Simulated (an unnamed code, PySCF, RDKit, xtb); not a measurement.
**AlBr2F: ranking a sample of isomers**

A sample of isomers of AlBr2F is drawn. Aim: find which of them has the lowest free energy at 298.15 K, then its properties. The sample is small against all isomers, and the most stable one of this formula need not be in it. One structure proposed beforehand is put among the starts (marked given), to see whether the search confirms or beats it.

The funnel: GFN2-xTB relaxations, single points with a density functional, relaxations at PBE0-D4/def2-SVP, harmonic vibrations, and a last energy at a higher level. All values are calculated.

## Step 1: Possible bonding patterns

Isomers were drawn by moving bonds and hydrogen atoms under normal valences; this is a sample, not all of them. O–O, O–halogen and N–halogen bonds and N–N–N chains are not drawn. That gives 1 candidate.

| label | SMILES | spin |
| --- | --- | --- |
| c187 | [F][Al]([Br])[Br] | singlet |

Candidates are built by distance geometry, with a force field where one applies, in up to four conformers (letters a to d).

## Step 2: Search with GFN2-xTB

All 2 starts are relaxed the same way. One of them, c187a (given structure), in full:

The input, start.xyz:

```xyz
4
c187a
Al    -0.015700     0.037500     0.131100
Br     1.478000    -1.671300    -0.498800
Br    -1.441600     0.938000    -1.479900
F      0.034800     0.635400     1.827300
```

On the command line:

```console
xtb start.xyz --gfn 2 --opt
```

Standard output, cut to the lines that bear on the results:

```text
* xtb version 6.7.1
[...]
          :  # basis functions                  34          :
[...]
          :  # electrons                        24          :
[...]
          :  Hamiltonian                  GFN2-xTB          :
[...]
          :  net charge                          0          :
          :  unpaired electrons                  0          :
[...]
   *** convergence criteria satisfied after 18 iterations ***
[...]
   *** GEOMETRY OPTIMIZATION CONVERGED AFTER 10 ITERATIONS ***
[...]
   *** convergence criteria satisfied after 3 iterations ***
[...]
         ::                     SUMMARY                     ::
         :::::::::::::::::::::::::::::::::::::::::::::::::::::
         :: total energy             -14.186528752311 Eh    ::
         :: gradient norm              0.000311353693 Eh/a0 ::
         :: HOMO-LUMO gap              4.306907449981 eV    ::
         ::.................................................::
         :: SCC energy               -14.227091981159 Eh    ::
         :: -> isotropic ES            0.054565899210 Eh    ::
         :: -> anisotropic ES          0.001841968737 Eh    ::
         :: -> anisotropic XC         -0.014504044071 Eh    ::
         :: -> dispersion             -0.002915767099 Eh    ::
         :: repulsion energy           0.040563228849 Eh    ::
         :: add. restraining           0.000000000000 Eh    ::
         :: total charge               0.000000000000 e     ::
         :::::::::::::::::::::::::::::::::::::::::::::::::::::
[...]
        12        2.0000           -0.4605632             -12.5326 (HOMO)
        13                         -0.3022872              -8.2257 (LUMO)
[...]
     #   Z          covCN         q      C6AA      α(0)
     1  13          2.258     0.487   113.505    23.349
     2  35          0.794    -0.121   187.962    22.104
     3  35          0.794    -0.121   187.964    22.104
     4   9          0.672    -0.246    11.738     4.044
[...]
     #   Z sym  total        # sym  WBO       # sym  WBO       # sym  WBO
 ---------------------------------------------------------------------------
     1  13      3.848 --     2      1.303     3      1.303     4      1.242
     2  35      1.444 --     1      1.303
     3  35      1.444 --     1      1.303
     4   9      1.328 --     1      1.242
 ---------------------------------------------------------------------------
[...]
molecular dipole:
                 x           y           z       tot (Debye)
 q only:        0.001      -0.094      -0.261
   full:       -0.000       0.173       0.469       1.271
molecular quadrupole (traceless):
[...]
          | TOTAL ENERGY              -14.186528752311 Eh   |
          | GRADIENT NORM               0.000311353693 Eh/α |
          | HOMO-LUMO GAP               4.306907449981 eV   |
           -------------------------------------------------
[...]
```

## Step 3: What the search left

2 of the 2 relaxations converged; 1 ended on a minimum already found. 1 distinct structure remains:

| label | start | SMILES after | spin | energy (kcal/mol) |
| --- | --- | --- | --- | --- |
| c187a | given | [F][Al]([Br])[Br] | singlet | 0.0 |

## Step 4: Second filter: single points

A choice of the minima (the low ones first, few conformers of a pattern, up to a cap) and the lowest that fell apart get a single point at r2SCAN-D4/def2-SVP on the tight-binding geometry, and one at HF/STO-3G for comparison. The lowest singlets are also tried as triplets at the same geometry (label ending in t). The first, c187a:

The input, input.yaml:

```yaml
crystal:
  periodic: [false, false, false]
  atoms:
    - symbol: Al
      position_ang: [0.014018, 0.026846, 0.108728]
    - symbol: Br
      position_ang: [1.438266, -1.612269, -0.423822]
    - symbol: Br
      position_ang: [-1.407259, 0.938985, -1.357376]
    - symbol: F
      position_ang: [0.010474, 0.586038, 1.652171]
basis:
  gaussian: {orbitals: def2-SVP}
hamiltonian: {xc: {name: r2SCAN}, dispersion: d4}
scf: {lower_state_search: off}
output: {orbitals: {seedname: orbitals}}
```

On the command line:

```console
dft run input.yaml --threads 2 --pin off --max-ram 5220MiB --events-out events.jsonl --progress --plain --runs-dir runs
```

Standard output, cut to the lines that bear on the results:

```text
Warning: RAYON_NUM_THREADS=2 ignored (pool sized by the plan → 2); use --threads N
Functional definition: r2SCAN
  name "r2SCAN"
[...]
1031 factors; their error is unknown
[...]
mean field -149388.78550976 eV, -5489.9366081278 hartree, gradient 2.7e-6 eV, S^2 0.000000; 0 other end points of the search recorded, 0 dependent functions left out
reference -149388.78551905 eV, -5489.9366084696 hartree; 46, 46 occupied and 50, 50 virtual orbitals, 1031 factors
Total energy: -149388.81112907 eV, -5489.9375496202 hartree
Checks for a lower state left out: stability, starts, cluster_reference, orbital_swaps, neighbouring_geometries, increment
```

Wall time 2.2 s (2 threads of Arm Neoverse V1, shared host).

Relative energies in kcal/mol, each column from its lowest structure that stays in one piece:

| label | SMILES | spin | GFN2-xTB | HF/STO-3G | r2SCAN-D4/def2-SVP |
| --- | --- | --- | --- | --- | --- |
| c187a | [F][Al]([Br])[Br] | singlet | 0.0 | 0.0 | 0.0 |
| c187at | [F][Al]([Br])[Br] | triplet | – | – | 132.1 |

## Step 5: Third filter: density-functional geometries

2 candidates are relaxed at PBE0-D4/def2-SVP (chosen among the lowest in one piece, with other spins of them). The first, c187a:

The input, input.yaml:

```yaml
crystal:
  periodic: [false, false, false]
  atoms:
    - {symbol: Al, position_ang: [0.014018, 0.026846, 0.108728]}
    - {symbol: Br, position_ang: [1.438266, -1.612269, -0.423822]}
    - {symbol: Br, position_ang: [-1.407259, 0.938985, -1.357376]}
    - {symbol: F, position_ang: [0.010474, 0.586038, 1.652171]}
basis:
  gaussian: {orbitals: def2-SVP}
scf: {lower_state_search: "off"}
hamiltonian: {xc: pbe0, dispersion: d4}
relax: {f_tol: 0.003}
```

On the command line:

```console
dft run input.yaml --threads 2 --pin off --max-ram 5220MiB --events-out events.jsonl --progress --plain --runs-dir runs
```

Standard output, cut to the lines that bear on the results:

```text
Warning: RAYON_NUM_THREADS=2 ignored (pool sized by the plan → 2); use --threads N
[...]
Functional definition: PBE0
  name "PBE0"
[...]
957 factors; integrals over basis functions are off by at most 4.0e-4 eV
[...]
mean field -149369.05866596 eV, -5489.2116599895 hartree, gradient 2.0e-6 eV, S^2 0.000000; 0 other end points of the search recorded, 0 dependent functions left out
[...]
reference -149369.05869148 eV, -5489.2116609277 hartree; 46, 46 occupied and 50, 50 virtual orbitals, 957 factors
relax step   1: F+E_penalty+E_count = -149369.16273640 eV  Δ(F+E_penalty+E_count) = +0.000e0 eV  max|allowed force component| = 4.811e-1 eV/Å  Δτ_max = 0.0000 Å  (14 SCF iters, accepted)
[...]
relax step   3: F+E_penalty+E_count = -149369.16822869 eV  Δ(F+E_penalty+E_count) = -6.596e-4 eV  max|allowed force component| = 2.497e-2 eV/Å  Δτ_max = 0.0054 Å  (13 SCF iters, accepted)
[...]
relax step   4: F+E_penalty+E_count = -149369.16824211 eV  Δ(F+E_penalty+E_count) = -1.342e-5 eV  max|allowed force component| = 1.446e-3 eV/Å  Δτ_max = 0.0008 Å  (12 SCF iters, accepted)
Total energy: -149369.16826758 eV, -5489.2156877748 hartree
Atom 0 at     0.013611     0.027356     0.112272 Å, force     0.000252    -0.000011    -0.001446 eV/Å
Atom 1 at     1.422978    -1.601547    -0.438065 Å, force    -0.000475     0.000566     0.000877 eV/Å
Atom 2 at    -1.391167     0.921913    -1.360381 Å, force    -0.000166    -0.000032     0.000088 eV/Å
Atom 3 at     0.010076     0.591878     1.665876 Å, force     0.000389    -0.000524     0.000482 eV/Å
Dipole moment:     0.000340    -0.047377    -0.129721 e Å
Checks for a lower state left out: stability, starts, cluster_reference, orbital_swaps, neighbouring_geometries, increment
```

Run time: 7.2 s. Hardware: 2 threads of Arm Neoverse V1, shared host.

Energy change by step (eV): 0.0000, -0.0048, -0.0055, -0.0055.

After the run. Bond lengths: Al1–Br2 2.223 Å, Al1–Br3 2.223 Å, Al1–F4 1.653 Å. Angles: Br2–Al1–Br3 122.1°, Br2–Al1–F4 119.0°, Br3–Al1–F4 118.9°.

## Step 6: The relaxed candidates

| label | spin | r2SCAN-D4/def2-SVP (kcal/mol) | PBE0-D4/def2-SVP, relaxed (kcal/mol) | time |
| --- | --- | --- | --- | --- |
| c187a | singlet | 0.0 | 0.0 | 7.2 s |
| c187at | triplet | 132.1 | 78.4 | 95 s |

c187a: Bond lengths: Al1–Br2 2.223 Å, Al1–Br3 2.223 Å, Al1–F4 1.653 Å. Angles: Br2–Al1–Br3 122.1°, Br2–Al1–F4 119.0°, Br3–Al1–F4 118.9°.

c187at: Bond lengths: Al1–Br2 2.453 Å, Al1–Br3 2.453 Å, Al1–F4 1.669 Å. Angles: Br2–Al1–Br3 72.9°, Br2–Al1–F4 111.2°, Br3–Al1–F4 111.2°.

## Step 7: Harmonic analysis of the finalists

The lowest few in one piece go on as finalists. Harmonic vibrations at PBE0-D4/def2-SVP test each finalist and give the zero-point energy and the thermal terms. The first, c187a:

The input, input.yaml:

```yaml
crystal:
  periodic: [false, false, false]
  atoms:
    - {symbol: Al, position_ang: [0.013611, 0.027356, 0.112272]}
    - {symbol: Br, position_ang: [1.422978, -1.601547, -0.438065]}
    - {symbol: Br, position_ang: [-1.391167, 0.921913, -1.360381]}
    - {symbol: F, position_ang: [0.010076, 0.591878, 1.665876]}
basis:
  gaussian:
    orbitals: def2-SVP
hamiltonian:
  xc: {name: PBE0}
  dispersion: d4
scf:
  lower_state_search: off
phonons: {}
```

On the command line:

```console
dft run input.yaml --threads 2 --pin off --max-ram 5220MiB --events-out events.jsonl --progress --plain --runs-dir runs
```

Standard output, cut to the lines that bear on the results:

```text
Warning: RAYON_NUM_THREADS=2 ignored (pool sized by the plan → 2); use --threads N
Functional definition: PBE0
  name "PBE0"
[...]
957 factors; integrals over basis functions are off by at most 4.0e-4 eV
[...]
mean field -149369.06367351 eV, -5489.2118440136 hartree, gradient 1.3e-6 eV, S^2 0.000000; 0 other end points of the search recorded, 0 dependent functions left out
[...]
reference -149369.06369897 eV, -5489.2118449494 hartree; 46, 46 occupied and 50, 50 virtual orbitals, 957 factors
[...]
957 factors; integrals over basis functions are off by at most 4.0e-4 eV
mean field -149369.06362932 eV, -5489.2118423897 hartree, gradient 1.5e-6 eV, S^2 0.000000; 0 other end points of the search recorded, 0 dependent functions left out
[...]
reference -149369.06365478 eV, -5489.2118433255 hartree; 46, 46 occupied and 50, 50 virtual orbitals, 957 factors
[...]
957 factors; integrals over basis functions are off by at most 4.0e-4 eV
[...]
mean field -149369.06356077 eV, -5489.2118398705 hartree, gradient 1.4e-6 eV, S^2 0.000000; 0 other end points of the search recorded, 0 dependent functions left out
[...]
reference -149369.06358624 eV, -5489.2118408066 hartree; 46, 46 occupied and 50, 50 virtual orbitals, 957 factors
Total energy: -149369.16826757 eV, -5489.2156877745 hartree
Atom 0 at     0.013611     0.027356     0.112272 Å, force     0.000243    -0.000011    -0.001460 eV/Å
Atom 1 at     1.422978    -1.601547    -0.438065 Å, force    -0.000475     0.000567     0.000878 eV/Å
Atom 2 at    -1.391167     0.921913    -1.360381 Å, force    -0.000159    -0.000035     0.000094 eV/Å
Atom 3 at     0.010076     0.591878     1.665876 Å, force     0.000391    -0.000521     0.000488 eV/Å
Dipole moment:     0.000341    -0.047377    -0.129720 e Å
Vibrations: 103.59 179.65 212.83 315.66 539.08 898.07 cm⁻¹, zero-point energy 0.139413 eV
Checks for a lower state left out: stability, starts, cluster_reference, orbital_swaps, neighbouring_geometries, increment
```

It took 40 s on 2 threads of Arm Neoverse V1, shared host.

## Step 8: Thermal terms of the finalists

At 298.15 K and 1 atm, ideal gas, rigid rotor and harmonic oscillator:

| label | SMILES | spin | point group | lowest mode (cm⁻¹) | zero-point (kcal/mol) | G − E (kcal/mol) |
| --- | --- | --- | --- | --- | --- | --- |
| c187a | [F][Al]([Br])[Br] | singlet | C2v | 104 | 3.2 | -16.6 |
| c187at | [F][Al]([Br])[Br] | triplet | Cs | 108 | 2.6 | -18.5 |

## Step 9: Last filter: a higher level

Single points at CCSD(T)/def2-SVP + MP2/def2-TZVPP - MP2/def2-SVP on the refined geometries decide the order.

c187a, CCSD(T)/def2-SVP:

Changes to input.yaml since step 7:

```diff
@@ -10,7 +10,4 @@
     orbitals: def2-SVP
-hamiltonian:
-  xc: {name: PBE0}
-  dispersion: d4
-scf:
-  lower_state_search: off
-phonons: {}
+correlation:
+  method: ccsd_t
+  frozen_orbitals: {Br: 9, Al: 5, F: 1}
```

On the command line:

```console
dft run input.yaml --threads 2 --pin off --max-ram 5220MiB --events-out events.jsonl --progress --plain --runs-dir runs
```

Standard output, cut to the lines that bear on the results:

```text
Warning: RAYON_NUM_THREADS=2 ignored (pool sized by the plan → 2); use --threads N
Functional definition: HF
  name "HF"
[...]
891 factors; integrals over basis functions are off by at most 8.8e-4 eV
[...]
mean field -149271.48294859 eV, -5485.6258185155 hartree, gradient 1.8e-6 eV, S^2 0.000000; 0 other end points of the search recorded, 0 dependent functions left out
24 core orbitals not correlated: weight in the atoms' cores, before any rotation towards them, 1.000 or more for the frozen orbitals, at most 0.000 for the correlated occupied ones
reference -149271.48294859 eV, -5485.6258185155 hartree; 22, 22 occupied and 50, 50 virtual orbitals, 891 factors
second order -18.98224600 eV of doubles, -0.00000000 eV of singles
cycle   1  -18.75351702 eV  change    2.3e-1 eV  update   8.3e-2
[...]
cycle   8  -19.13167289 eV  change    4.5e-5 eV  update   2.5e-5
perturbative correction -0.36869255 eV, -0.0135492012 hartree
Total energy: -149290.98331402 eV, -5486.3424437274 hartree
```

Wall time 6.3 s (2 threads of Arm Neoverse V1, shared host).

## Step 10: c187a at MP2/def2-TZVPP

Changes to input.yaml since step 9:

```diff
@@ -9,5 +9,7 @@
   gaussian:
-    orbitals: def2-SVP
+    orbitals: def2-TZVPP
 correlation:
-  method: ccsd_t
+  method: mp2
   frozen_orbitals: {Br: 9, Al: 5, F: 1}
+magnetization:
+  spin_polarized: false
```

On the command line:

```console
dft run input.yaml --threads 2 --pin off --max-ram 5220MiB --events-out events.jsonl --progress --plain --runs-dir runs
```

Standard output:

```text
Warning: RAYON_NUM_THREADS=2 ignored (pool sized by the plan → 2); use --threads N
Functional definition: HF
  name "HF"
  exchange = exact_x
  correlation = 0
1119 factors; integrals over basis functions are off by at most 9.5e-4 eV
mean field evaluation 1: about -149292.3494 eV, gradient 3.2e1 eV
mean field evaluation 2: about -149292.4862 eV, gradient 3.2e1 eV
mean field evaluation 4: about -149294.4872 eV, gradient 1.6e0 eV
mean field evaluation 8: about -149294.5225 eV, gradient 2.0e-1 eV
mean field evaluation 16: about -149294.5227 eV, gradient 1.2e-6 eV
mean field -149294.52273177 eV, -5486.4725149304 hartree, gradient 1.2e-6 eV, S^2 0.000000; 0 other end points of the search recorded, 0 dependent functions left out
24 core orbitals not correlated: weight in the atoms' cores, before any rotation towards them, 1.000 or more for the frozen orbitals, at most 0.000 for the correlated occupied ones
reference -149294.52273177 eV, -5486.4725149304 hartree; 22, 22 occupied and 123, 123 virtual orbitals, 1119 factors
second order -23.47960523 eV of doubles, -0.00000000 eV of singles
Total energy: -149318.00233700 eV, -5487.3353745077 hartree
```

It took 3.6 s on 2 threads of Arm Neoverse V1, shared host.

## Step 11: c187at at CCSD(T)/def2-SVP

The input, input.yaml:

```yaml
crystal:
  periodic: [false, false, false]
  atoms:
    - symbol: Al
      position_ang: [0.506215, 0.647064, 0.305127]
    - symbol: Br
      position_ang: [0.901399, -1.539991, -0.733693]
    - symbol: Br
      position_ang: [-1.207663, 0.352101, -1.425241]
    - symbol: F
      position_ang: [-0.144451, 0.480426, 1.833508]
basis:
  gaussian: {orbitals: def2-SVP}
magnetization: {spin_polarized: true, initial_magnetization: 2}
correlation: {method: ccsd_t, frozen_orbitals: {Br: 9, Al: 5, F: 1}}
scf: {omitted_lower_state_checks: [cluster_reference]}
```

On the command line:

```console
dft run input.yaml --threads 2 --pin off --max-ram 5220MiB --events-out events.jsonl --progress --plain --runs-dir runs
```

Standard output, cut to the lines that bear on the results:

```text
Warning: RAYON_NUM_THREADS=2 ignored (pool sized by the plan → 2); use --threads N
Functional definition: HF
  name "HF"
[...]
892 factors; integrals over basis functions are off by at most 6.4e-4 eV
[...]
mean field -149267.94749545 eV, -5485.4958930092 hartree, gradient 3.1e-6 eV, S^2 2.018675; 4 other end points of the search recorded, 0 dependent functions left out
24 core orbitals not correlated: weight in the atoms' cores, before any rotation towards them, 1.000 or more for the frozen orbitals, at most 0.000 for the correlated occupied ones
reference -149267.94749545 eV, -5485.4958930092 hartree; 23, 21 occupied and 49, 51 virtual orbitals, 892 factors
second order -18.67913685 eV of doubles, -0.00000000 eV of singles
cycle   1  -18.48512870 eV  change    1.9e-1 eV  update   8.9e-2
[...]
cycle  12  -18.90964546 eV  change   -4.7e-6 eV  update   1.2e-5
perturbative correction -0.39544031 eV, -0.0145321635 hartree
Total energy: -149287.25258123 eV, -5486.2053418260 hartree
Checks for a lower state left out: cluster_reference
```

It took 31 s on 2 threads of Arm Neoverse V1, shared host; peak memory 0.68 GiB.

## Step 12: The ranking

Energies in kcal/mol from c187a; G adds the thermal terms to the CCSD(T)/def2-SVP + MP2/def2-TZVPP - MP2/def2-SVP energy. The columns left of the relaxed level are at the tight-binding geometries.

| label | SMILES | spin | r2SCAN-D4/def2-SVP | PBE0-D4/def2-SVP | HF/def2-SVP | MP2/def2-SVP | CCSD(T)/def2-SVP + MP2/def2-TZVPP - MP2/def2-SVP | G | share at equilibrium | T1 |
| --- | --- | --- | --- | --- | --- | --- | --- | --- | --- | --- |
| c187a | [F][Al]([Br])[Br] | singlet | 0.0 | 0.0 | 0.0 | 0.0 | 0.0 | 0.0 | 100.0 % | 0.009 |
| c187at | [F][Al]([Br])[Br] | triplet | 132.1 | 78.4 | 81.5 | 88.5 | 86.9 | 85.0 | < 0.1 % | 0.010 |

Lowest found: c187a, `[F][Al]([Br])[Br]`, a singlet of point group C2v. Bond lengths: Al1–Br2 2.223 Å, Al1–Br3 2.223 Å, Al1–F4 1.653 Å. Angles: Br2–Al1–Br3 122.1°, Br2–Al1–F4 119.0°, Br3–Al1–F4 118.9°.

```xyz
4

Al    0.0136    0.0274    0.1123
Br    1.4230   -1.6015   -0.4381
Br   -1.3912    0.9219   -1.3604
F     0.0101    0.5919    1.6659
```

## Step 13: Density, orbitals and dipole (PBE0/def2-TZVPD)

The input, input.yaml:

```yaml
basis:
  gaussian:
    orbitals: def2-TZVPD
crystal:
  periodic: [false, false, false]
  atoms:
    - {symbol: Al, position_ang: [0.013611, 0.027356, 0.112272]}
    - {symbol: Br, position_ang: [1.422978, -1.601547, -0.438065]}
    - {symbol: Br, position_ang: [-1.391167, 0.921913, -1.360381]}
    - {symbol: F, position_ang: [0.010076, 0.591878, 1.665876]}
hamiltonian:
  xc: pbe0
output: {forces: true, orbitals: {seedname: orbitals}}
```

On the command line:

```console
dft run input.yaml --threads 2 --pin off --max-ram 5220MiB --events-out events.jsonl --progress --plain --runs-dir runs
```

Standard output, cut to the lines that bear on the results:

```text
Warning: RAYON_NUM_THREADS=2 ignored (pool sized by the plan → 2); use --threads N
Functional definition: PBE0
  name "PBE0"
[...]
1435 factors; their error is unknown
[...]
mean field -149391.90299681 eV, -5490.0511736641 hartree, gradient 9.6e-6 eV, S^2 0.000000; 0 other end points of the search recorded, 0 dependent functions left out
[...]
reference -149391.90303989 eV, -5490.0511752470 hartree; 46, 46 occupied and 151, 151 virtual orbitals, 1435 factors
Total energy: -149391.90303989 eV, -5490.0511752470 hartree
Atom 0 at     0.013611     0.027356     0.112272 Å, force    -0.000844     0.173852     0.477095 eV/Å
Atom 1 at     1.422978    -1.601547    -0.438065 Å, force    -0.004340     0.008046     0.010707 eV/Å
Atom 2 at    -1.391167     0.921913    -1.360381 Å, force     0.003698     0.000546     0.012532 eV/Å
Atom 3 at     0.010076     0.591878     1.665876 Å, force     0.001487    -0.182445    -0.500334 eV/Å
Dipole moment:     0.000391    -0.054651    -0.149785 e Å
```

Wall time 9.3 s (2 threads of Arm Neoverse V1, shared host); peak memory 0.7 GiB.

(Part 1 of 2 ends here.)
